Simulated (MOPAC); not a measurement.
# CH7BFNSi (SMILES C[SiH2]B(N)F) at PM6-D3H4, part 2 of 2

MOPAC 23.2.5.

### Step 3. The doublet cation: a geometry optimisation at PM6-D3H4

File calc.mop:

```
CHARGE=1 DOUBLET CYCLES=300 DISP UHF GNORM=0.05 PM6-D3H4 AUX(PRECISION=9) THREADS=1
job CH7BFNSi

C     -1.894072 1     0.416409 1    -0.645754 1
Si    -0.538139 1    -0.748209 1    -0.152116 1
B      1.041306 1     0.296094 1     0.718013 1
N      2.418286 1    -0.013717 1     0.657891 1
F      0.759260 1     1.407851 1     1.451754 1
H     -1.523994 1     1.143927 1    -1.410139 1
H     -2.767429 1    -0.138827 1    -1.066821 1
H     -2.230717 1     0.994155 1     0.253806 1
H     -0.011249 1    -1.480107 1    -1.329515 1
H     -1.015156 1    -1.743012 1     0.839191 1
H      3.124645 1     0.541185 1     1.124441 1
H      2.742824 1    -0.815695 1     0.139311 1
```

Run with:

```sh
$ mopac calc.mop
```

calc.out:

```text
MOPAC v23.2.5
PM6-D3H4 CALCULATION RESULTS

 *  PM6-D3H4   - CORRECT DISPERSION AND HYDROGEN BOND TERMS USING THE D3H4 METHOD
 *  DOUBLET    - SPIN STATE DEFINED AS A DOUBLET
 *  UHF        - UNRESTRICTED HARTREE-FOCK CALCULATION
 *
 *
 *
 *                 CHARGE ON SYSTEM = +1
 *
 *
 *
 *  THREADS=1  - MULTI-THREADING NOT USED
 *  CYCLES=    - DO A MAXIMUM OF 300 STEPS
 *  GNORM      - EXIT WHEN GRADIENT NORM DROPS BELOW 0.050
 *  AUX        - OUTPUT AUXILIARY INFORMATION
 *  DISP       - PRINT DISPERSION AND HYDROGEN BOND ENERGIES
CHARGE=1 DOUBLET CYCLES=300 DISP UHF GNORM=0.05 PM6-D3H4 AUX(PRECISION=9) THREADS=1
 job CH7BFNSi

   ATOM   CHEMICAL          X               Y               Z
  NUMBER   SYMBOL      (ANGSTROMS)     (ANGSTROMS)     (ANGSTROMS)

     1       C         -1.89407200  *   0.41640900  *  -0.64575400  *
     2      Si         -0.53813900  *  -0.74820900  *  -0.15211600  *
     3       B          1.04130600  *   0.29609400  *   0.71801300  *
     4       N          2.41828600  *  -0.01371700  *   0.65789100  *
     5       F          0.75926000  *   1.40785100  *   1.45175400  *
     6       H         -1.52399400  *   1.14392700  *  -1.41013900  *
     7       H         -2.76742900  *  -0.13882700  *  -1.06682100  *
     8       H         -2.23071700  *   0.99415500  *   0.25380600  *
     9       H         -0.01124900  *  -1.48010700  *  -1.32951500  *
    10       H         -1.01515600  *  -1.74301200  *   0.83919100  *
    11       H          3.12464500  *   0.54118500  *   1.12444100  *
    12       H          2.74282400  *  -0.81569500  *   0.13931100  *

          CARTESIAN COORDINATES

    NO.       ATOM           X           Y           Z

     1         C         -1.8941      0.4164     -0.6458
     2        Si         -0.5381     -0.7482     -0.1521
     3         B          1.0413      0.2961      0.7180
     4         N          2.4183     -0.0137      0.6579
     5         F          0.7593      1.4079      1.4518
     6         H         -1.5240      1.1439     -1.4101
     7         H         -2.7674     -0.1388     -1.0668
     8         H         -2.2307      0.9942      0.2538
     9         H         -0.0112     -1.4801     -1.3295
    10         H         -1.0152     -1.7430      0.8392
    11         H          3.1246      0.5412      1.1244
    12         H          2.7428     -0.8157      0.1393

           Empirical Formula: C H7 N Si B F  =    12 atoms

      MOLECULAR POINT GROUP   :   C1

 DOUBLET STATE CALCULATION

          UHF CALCULATION, NO. OF ALPHA ELECTRONS =   15
                           NO. OF BETA  ELECTRONS =   14

          Geometry optimization using EF

          DIAGONAL MATRIX USED AS START HESSIAN

 CYCLE:     1 TIME:   0.012 TIME LEFT:  2.00D  GRAD.:   156.983 HEAT:  123.0840
 CYCLE:     2 TIME:   0.004 TIME LEFT:  2.00D  GRAD.:   187.100 HEAT:  117.1593
 CYCLE:     3 TIME:   0.004 TIME LEFT:  2.00D  GRAD.:   207.739 HEAT:  115.8018
 CYCLE:     4 TIME:   0.008 TIME LEFT:  2.00D  GRAD.:   111.856 HEAT:  110.5724
 CYCLE:     5 TIME:   0.008 TIME LEFT:  2.00D  GRAD.:    48.661 HEAT:  106.8209
 CYCLE:     6 TIME:   0.008 TIME LEFT:  2.00D  GRAD.:    34.571 HEAT:  106.1073
 CYCLE:     7 TIME:   0.004 TIME LEFT:  2.00D  GRAD.:    23.177 HEAT:  105.5742
 CYCLE:     8 TIME:   0.004 TIME LEFT:  2.00D  GRAD.:    33.957 HEAT:  105.2816
 CYCLE:     9 TIME:   0.004 TIME LEFT:  2.00D  GRAD.:    18.745 HEAT:  104.7259
 CYCLE:    10 TIME:   0.004 TIME LEFT:  2.00D  GRAD.:    16.743 HEAT:  104.3451
 CYCLE:    11 TIME:   0.004 TIME LEFT:  2.00D  GRAD.:    12.847 HEAT:  104.0837
 CYCLE:    12 TIME:   0.004 TIME LEFT:  2.00D  GRAD.:     8.542 HEAT:  103.9124
 CYCLE:    13 TIME:   0.004 TIME LEFT:  2.00D  GRAD.:     9.298 HEAT:  103.7747
 CYCLE:    14 TIME:   0.004 TIME LEFT:  2.00D  GRAD.:     9.706 HEAT:  103.7127
 CYCLE:    15 TIME:   0.004 TIME LEFT:  2.00D  GRAD.:     5.393 HEAT:  103.6572
 CYCLE:    16 TIME:   0.004 TIME LEFT:  2.00D  GRAD.:     4.190 HEAT:  103.6227
 CYCLE:    17 TIME:   0.004 TIME LEFT:  2.00D  GRAD.:     4.454 HEAT:  103.5836
 CYCLE:    18 TIME:   0.004 TIME LEFT:  2.00D  GRAD.:     3.708 HEAT:  103.5479
 CYCLE:    19 TIME:   0.004 TIME LEFT:  2.00D  GRAD.:     2.987 HEAT:  103.5278
 CYCLE:    20 TIME:   0.004 TIME LEFT:  2.00D  GRAD.:     2.543 HEAT:  103.5064
 CYCLE:    21 TIME:   0.004 TIME LEFT:  2.00D  GRAD.:     2.521 HEAT:  103.4899
 CYCLE:    22 TIME:   0.004 TIME LEFT:  2.00D  GRAD.:     2.141 HEAT:  103.4792
 CYCLE:    23 TIME:   0.004 TIME LEFT:  2.00D  GRAD.:     2.146 HEAT:  103.4667
 CYCLE:    24 TIME:   0.004 TIME LEFT:  2.00D  GRAD.:     1.444 HEAT:  103.4614
 CYCLE:    25 TIME:   0.004 TIME LEFT:  2.00D  GRAD.:     1.157 HEAT:  103.4564
 CYCLE:    26 TIME:   0.004 TIME LEFT:  2.00D  GRAD.:     0.966 HEAT:  103.4547
 CYCLE:    27 TIME:   0.004 TIME LEFT:  2.00D  GRAD.:     1.434 HEAT:  103.4491
 CYCLE:    28 TIME:   0.004 TIME LEFT:  2.00D  GRAD.:     1.141 HEAT:  103.4459
 CYCLE:    29 TIME:   0.008 TIME LEFT:  2.00D  GRAD.:     1.384 HEAT:  103.4391
 CYCLE:    30 TIME:   0.004 TIME LEFT:  2.00D  GRAD.:     1.079 HEAT:  103.4356
 CYCLE:    31 TIME:   0.004 TIME LEFT:  2.00D  GRAD.:     1.695 HEAT:  103.4382
 CYCLE:    32 TIME:   0.004 TIME LEFT:  2.00D  GRAD.:     0.731 HEAT:  103.4291
 CYCLE:    33 TIME:   0.004 TIME LEFT:  2.00D  GRAD.:     0.637 HEAT:  103.4280
 CYCLE:    34 TIME:   0.004 TIME LEFT:  2.00D  GRAD.:     0.954 HEAT:  103.4264
 CYCLE:    35 TIME:   0.004 TIME LEFT:  2.00D  GRAD.:     0.527 HEAT:  103.4248
 CYCLE:    36 TIME:   0.004 TIME LEFT:  2.00D  GRAD.:     0.424 HEAT:  103.4241
 CYCLE:    37 TIME:   0.004 TIME LEFT:  2.00D  GRAD.:     0.366 HEAT:  103.4237
 CYCLE:    38 TIME:   0.004 TIME LEFT:  2.00D  GRAD.:     0.388 HEAT:  103.4232
 CYCLE:    39 TIME:   0.004 TIME LEFT:  2.00D  GRAD.:     0.316 HEAT:  103.4229
 CYCLE:    40 TIME:   0.004 TIME LEFT:  2.00D  GRAD.:     0.204 HEAT:  103.4224
 CYCLE:    41 TIME:   0.004 TIME LEFT:  2.00D  GRAD.:     0.127 HEAT:  103.4223
 CYCLE:    42 TIME:   0.004 TIME LEFT:  2.00D  GRAD.:     0.110 HEAT:  103.4222
 CYCLE:    43 TIME:   0.004 TIME LEFT:  2.00D  GRAD.:     0.099 HEAT:  103.4222
 CYCLE:    44 TIME:   0.004 TIME LEFT:  2.00D  GRAD.:     0.100 HEAT:  103.4222
 CYCLE:    45 TIME:   0.004 TIME LEFT:  2.00D  GRAD.:     0.125 HEAT:  103.4221
 CYCLE:    46 TIME:   0.004 TIME LEFT:  2.00D  GRAD.:     0.150 HEAT:  103.4220
 CYCLE:    47 TIME:   0.004 TIME LEFT:  2.00D  GRAD.:     0.172 HEAT:  103.4218
 CYCLE:    48 TIME:   0.004 TIME LEFT:  2.00D  GRAD.:     0.217 HEAT:  103.4214
 CYCLE:    49 TIME:   0.004 TIME LEFT:  2.00D  GRAD.:     0.155 HEAT:  103.4213
 CYCLE:    50 TIME:   0.004 TIME LEFT:  2.00D  GRAD.:     0.136 HEAT:  103.4212
 CYCLE:    51 TIME:   0.004 TIME LEFT:  2.00D  GRAD.:     0.093 HEAT:  103.4212
 CYCLE:    52 TIME:   0.004 TIME LEFT:  2.00D  GRAD.:     0.071 HEAT:  103.4211
 CYCLE:    53 TIME:   0.004 TIME LEFT:  2.00D  GRAD.:     0.089 HEAT:  103.4210
 CYCLE:    54 TIME:   0.004 TIME LEFT:  2.00D  GRAD.:     0.550 HEAT:  103.4213
 CYCLE:    55 TIME:   0.004 TIME LEFT:  2.00D  GRAD.:     0.285 HEAT:  103.4207
 CYCLE:    56 TIME:   0.004 TIME LEFT:  2.00D  GRAD.:     0.190 HEAT:  103.4207
 CYCLE:    57 TIME:   0.004 TIME LEFT:  2.00D  GRAD.:     0.098 HEAT:  103.4206
 CYCLE:    58 TIME:   0.004 TIME LEFT:  2.00D  GRAD.:     0.077 HEAT:  103.4206
 CYCLE:    59 TIME:   0.004 TIME LEFT:  2.00D  GRAD.:     0.105 HEAT:  103.4205
 CYCLE:    60 TIME:   0.004 TIME LEFT:  2.00D  GRAD.:     0.203 HEAT:  103.4204
 CYCLE:    61 TIME:   0.004 TIME LEFT:  2.00D  GRAD.:     0.120 HEAT:  103.4204
 CYCLE:    62 TIME:   0.004 TIME LEFT:  2.00D  GRAD.:     0.160 HEAT:  103.4203
 CYCLE:    63 TIME:   0.004 TIME LEFT:  2.00D  GRAD.:     0.081 HEAT:  103.4202
 CYCLE:    64 TIME:   0.004 TIME LEFT:  2.00D  GRAD.:     0.127 HEAT:  103.4200
 CYCLE:    65 TIME:   0.004 TIME LEFT:  2.00D  GRAD.:     0.177 HEAT:  103.4197
 CYCLE:    66 TIME:   0.004 TIME LEFT:  2.00D  GRAD.:     0.084 HEAT:  103.4197
 CYCLE:    67 TIME:   0.004 TIME LEFT:  2.00D  GRAD.:     0.184 HEAT:  103.4195
 CYCLE:    68 TIME:   0.004 TIME LEFT:  2.00D  GRAD.:     0.084 HEAT:  103.4195
 CYCLE:    69 TIME:   0.004 TIME LEFT:  2.00D  GRAD.:     0.081 HEAT:  103.4195
 CYCLE:    70 TIME:   0.004 TIME LEFT:  2.00D  GRAD.:     0.085 HEAT:  103.4195
 CYCLE:    71 TIME:   0.004 TIME LEFT:  2.00D  GRAD.:     0.061 HEAT:  103.4195
 CYCLE:    72 TIME:   0.004 TIME LEFT:  2.00D  GRAD.:     0.054 HEAT:  103.4194
 CYCLE:    73 TIME:   0.004 TIME LEFT:  2.00D  GRAD.:     0.044 HEAT:  103.4193

     GRADIENT =  0.04449 IS LESS THAN CUTOFF =  0.05000

 -------------------------------------------------------------------------------
 CHARGE=1 DOUBLET CYCLES=300 DISP UHF GNORM=0.05 PM6-D3H4 AUX(PRECISION=9) THREADS=1
 job CH7BFNSi

     GEOMETRY OPTIMISED USING EIGENVECTOR FOLLOWING (EF).
     SCF FIELD WAS ACHIEVED

                              PM6-D3H4 CALCULATION

          FINAL HEAT OF FORMATION =        103.41934 KCAL/MOL =     432.70651 KJ/MOL

          TOTAL ENERGY            =     -22837.12098 KCAL/MOL = ELECTRONIC ENERGY + CORE-CORE REPULSION
          ENERGY OF ATOMS         =      22934.50555 KCAL/MOL
                              SUM =         97.38457 KCAL/MOL
          DISPERSION ENERGY       =         -1.05385 KCAL/MOL
          H - H CORRECTION ENERGY =          7.08861 KCAL/MOL
                              SUM =        103.41934 KCAL/MOL = FINAL HEAT OF FORMATION

          TOTAL ENERGY            =       -990.31129 EV
          ELECTRONIC ENERGY       =      -2888.55831 EV
          CORE-CORE REPULSION     =       1898.24702 EV
          COSMO AREA              =        138.70 SQUARE ANGSTROMS
          COSMO VOLUME            =        130.20 CUBIC ANGSTROMS

          GRADIENT NORM           =          0.04449          =       0.01284 PER ATOM
          IONIZATION POTENTIAL    =         13.253017 EV
          ALPHA SOMO LUMO (EV)    =        -13.253 -4.998
          BETA  SOMO LUMO (EV)    =        -15.474 -6.605
          NO. OF ALPHA ELECTRONS  =         15
          NO. OF BETA  ELECTRONS  =         14
          MOLECULAR WEIGHT        =         90.9669         POINT GROUP:  C1

          MOLECULAR DIMENSIONS (Angstroms)

            Atom       Atom       Distance
            H    11    H     7     6.54652
            H     6    H    10     3.58228
            H     9    F     5     3.39550

          SCF CALCULATIONS        =         76

          WALL-CLOCK TIME         =      0.320 SECONDS
          COMPUTATION TIME        =      0.226 SECONDS

   ATOM   CHEMICAL          X               Y               Z
  NUMBER   SYMBOL      (ANGSTROMS)     (ANGSTROMS)     (ANGSTROMS)

     1       C         -1.90479888  *   0.45163409  *  -0.62489417  *
     2      Si         -0.70552403  *  -0.83812631  *  -0.21086103  *
     3       B          1.23228354  *   0.35366320  *   0.77279897  *
     4       N          2.55559153  *  -0.00673673  *   0.68550197  *
     5       F          0.59930730  *   1.34587478  *   1.37035415  *
     6       H         -1.52547190  *   1.18952486  *  -1.38820847  *
     7       H         -2.84579247  *  -0.00641154  *  -1.05943242  *
     8       H         -2.22979628  *   1.04853432  *   0.27800634  *
     9       H          0.15312535  *  -1.37477630  *  -1.27129609  *
    10       H         -0.91427390  *  -1.66222914  *   0.98296577  *
    11       H          3.29130377  *   0.53607140  *   1.15386747  *
    12       H          2.86759993  *  -0.82151659  *   0.16351756  *

                             CARTESIAN COORDINATES

   1    C       -1.904798880     0.451634093    -0.624894167
   2   Si       -0.705524025    -0.838126306    -0.210861026
   3    B        1.232283545     0.353663196     0.772798966
   4    N        2.555591530    -0.006736730     0.685501969
   5    F        0.599307299     1.345874782     1.370354150
   6    H       -1.525471900     1.189524860    -1.388208472
   7    H       -2.845792469    -0.006411535    -1.059432421
   8    H       -2.229796280     1.048534318     0.278006342
   9    H        0.153125346    -1.374776298    -1.271296089
  10    H       -0.914273896    -1.662229140     0.982965773
  11    H        3.291303770     0.536071398     1.153867475
  12    H        2.867599933    -0.821516595     0.163517558

           Empirical Formula: C H7 N Si B F  =    12 atoms

      MOLECULAR POINT GROUP   :   C1

          ALPHA EIGENVALUES
 -45.80988 -35.40325 -28.94589 -23.13102 -22.53036 -21.48671 -20.78460 -20.45976
 -19.73267 -18.20267 -18.02000 -16.26276 -15.81381 -15.45534 -13.25302  -4.99831
  -4.42373  -3.90960  -3.66641  -3.12122  -2.90973  -2.84246  -2.03143  -1.02392
  -0.78562  -0.10398  -0.02622   1.18908   1.29591   1.42129   2.30077   2.55234

           BETA EIGENVALUES
 -45.58030 -35.31936 -28.91809 -22.93785 -22.25167 -21.26108 -20.61195 -20.57022
 -19.78370 -18.18573 -17.97600 -16.14880 -15.76692 -15.47365  -6.60465  -4.59666
  -4.19506  -3.80779  -3.52981  -2.99959  -2.85458  -2.57724  -1.84522  -0.91427
  -0.29275  -0.03665   0.01962   1.30498   1.42247   1.44466   2.43807   2.55514

              NET ATOMIC CHARGES AND DIPOLE CONTRIBUTIONS

  ATOM NO.   TYPE          CHARGE      No. of ELECS.   s-Pop       p-Pop       d-Pop
    1          C          -0.855095        4.8551     1.09278     3.76232
    2         Si           0.844933        3.1551     1.18137     1.48939     0.48430
    3          B           0.394050        2.6059     1.04588     1.56007
    4          N          -0.496108        5.4961     1.45859     4.03752
    5          F          -0.214911        7.2149     1.94951     5.26540
    6          H           0.240770        0.7592     0.75923
    7          H           0.243534        0.7565     0.75647
    8          H           0.245986        0.7540     0.75401
    9          H           0.005471        0.9945     0.99453
   10          H           0.013044        0.9870     0.98696
   11          H           0.292453        0.7075     0.70755
   12          H           0.285872        0.7141     0.71413
 DIPOLE           X         Y         Z       TOTAL
 POINT-CHG.     0.488    -4.401    -2.070     4.888
 HYBRID        -0.223     1.119     0.029     1.141
 SUM            0.265    -3.282    -2.041     3.874

          ATOMIC ORBITAL ELECTRON POPULATIONS

     Atom    s        px        py        pz      x^2-y^2     xz        z^2       yz        xy
    1  C   1.09278   1.26267   1.26465   1.23499
    2 Si   1.18137   0.42054   0.44032   0.62854   0.05602   0.11114   0.06748   0.15425   0.09541
    3  B   1.04588   0.60903   0.50348   0.44756
    4  N   1.45859   1.18114   1.34607   1.51031
    5  F   1.94951   1.81516   1.63079   1.81945
    6  H   0.75923
    7  H   0.75647
    8  H   0.75401
    9  H   0.99453
   10  H   0.98696
   11  H   0.70755
   12  H   0.71413

                    (SZ)    =    0.500000
                    (S**2)  =    0.752688

          ATOMIC ORBITAL SPIN POPULATIONS

    Atom   Total    s     px     py     pz   x^2-y^2  xz     z^2    yz     xy
         Atomic
    1  C  0.0065  0.000  0.006 -0.001  0.001
    2 Si  0.1988  0.002  0.055  0.056  0.016  0.009  0.025  0.006  0.006  0.024
    3  B  0.6077  0.233  0.147  0.129  0.099
    4  N  0.0170  0.013  0.033 -0.011 -0.019
    5  F  0.0910  0.001 -0.008  0.065  0.032
    6  H -0.0001 -0.000
    7  H  0.0033  0.003
    8  H  0.0000  0.000
    9  H  0.0239  0.024
   10  H  0.0148  0.015
   11  H  0.0392  0.039
   12  H -0.0021 -0.002

 *                    *
 * JOB ENDED NORMALLY *
 *                    *

 TOTAL JOB TIME:             0.32 SECONDS

 == MOPAC DONE ==
```

It took 0.34 s on 1 thread of Arm Neoverse V2, shared host.

Step by step:

| step | energy from the first frame kept (eV) | largest force (eV/Å) |
| --- | --- | --- |
| 0 | 0.0000 | 4.5208 |
| 3 | -0.5426 | 3.1424 |
| 6 | -0.7593 | 0.4815 |
| 9 | -0.8126 | 0.3751 |
| 12 | -0.8373 | 0.2130 |
| 15 | -0.8439 | 0.0778 |
| 18 | -0.8480 | 0.0677 |
| 21 | -0.8501 | 0.0426 |
| 24 | -0.8511 | 0.0285 |
| 27 | -0.8516 | 0.0256 |
| 30 | -0.8519 | 0.0289 |
| 33 | -0.8524 | 0.0209 |
| 36 | -0.8526 | 0.0098 |
| 39 | -0.8526 | 0.0040 |
| 42 | -0.8526 | 0.0022 |
| 45 | -0.8526 | 0.0032 |
| 48 | -0.8527 | 0.0036 |
| 51 | -0.8527 | 0.0016 |
| 54 | -0.8527 | 0.0053 |
| 57 | -0.8527 | 0.0017 |
| 60 | -0.8527 | 0.0026 |
| 63 | -0.8527 | 0.0042 |
| 66 | -0.8527 | 0.0051 |
| 69 | -0.8527 | 0.0024 |
| 72 | -0.8527 | 0.0010 |

After the run. Bond lengths: C1–Si2 1.809 Å, B3–N4 1.374 Å, B3–F5 1.320 Å, C1–H6 1.127 Å, C1–H7 1.133 Å, C1–H8 1.130 Å, Si2–H9 1.466 Å, Si2–H10 1.466 Å, N4–H11 1.027 Å, N4–H12 1.017 Å. Some angles: N4–B3–F5 133.4°, C1–Si2–H9 118.9°, C1–Si2–H10 119.5°, Si2–C1–H6 113.5°, Si2–C1–H7 110.5°, Si2–C1–H8 112.6°, B3–N4–H11 121.5°, B3–N4–H12 122.6°, H9–Si2–H10 117.8°, H6–C1–H7 106.5°. A long bond or contact: Si2–B3 2.479 Å.

### Step 4. What came out

This closing draws on all 2 parts.

Level: PM6-D3H4.

| quantity | value |
| --- | --- |
| run 1, PM6-D3H4: total energy at the end | -36.69086 Eh |
| run 1, PM6-D3H4: dipole moment | 2.19 D |
| run 1, PM6-D3H4: HOMO energy | -9.17 eV |
| run 1, PM6-D3H4: LUMO energy | 0.25 eV |
| run 1, PM6-D3H4: HOMO–LUMO gap | 9.42 eV |
| run 1, PM6-D3H4: dispersion energy | -3.93 kJ/mol |
| run 1, PM6-D3H4: heat of formation | -83.1 kcal/mol |
| doublet cation: total energy at the end | -36.39327 Eh |
| doublet cation: HOMO energy (over α and β) | -13.25 eV |
| doublet cation: LUMO energy (over α and β) | -6.61 eV |
| doublet cation: dispersion energy | -4.41 kJ/mol |
| doublet cation: heat of formation | 103.4 kcal/mol |
| doublet cation: ⟨S²⟩ | 0.753 |
| adiabatic ionisation energy (to the doublet cation, no zero-point term) | 8.090 eV |

In words: The adiabatic ionisation energy (to the doublet cation, no zero-point term) is 8.09 eV (781 kJ/mol). The optimisation (run 1, PM6-D3H4) took 83 steps and changed the energy by -0.121 eV. The optimisation (doublet cation) took 72 steps and changed the energy by -0.853 eV.
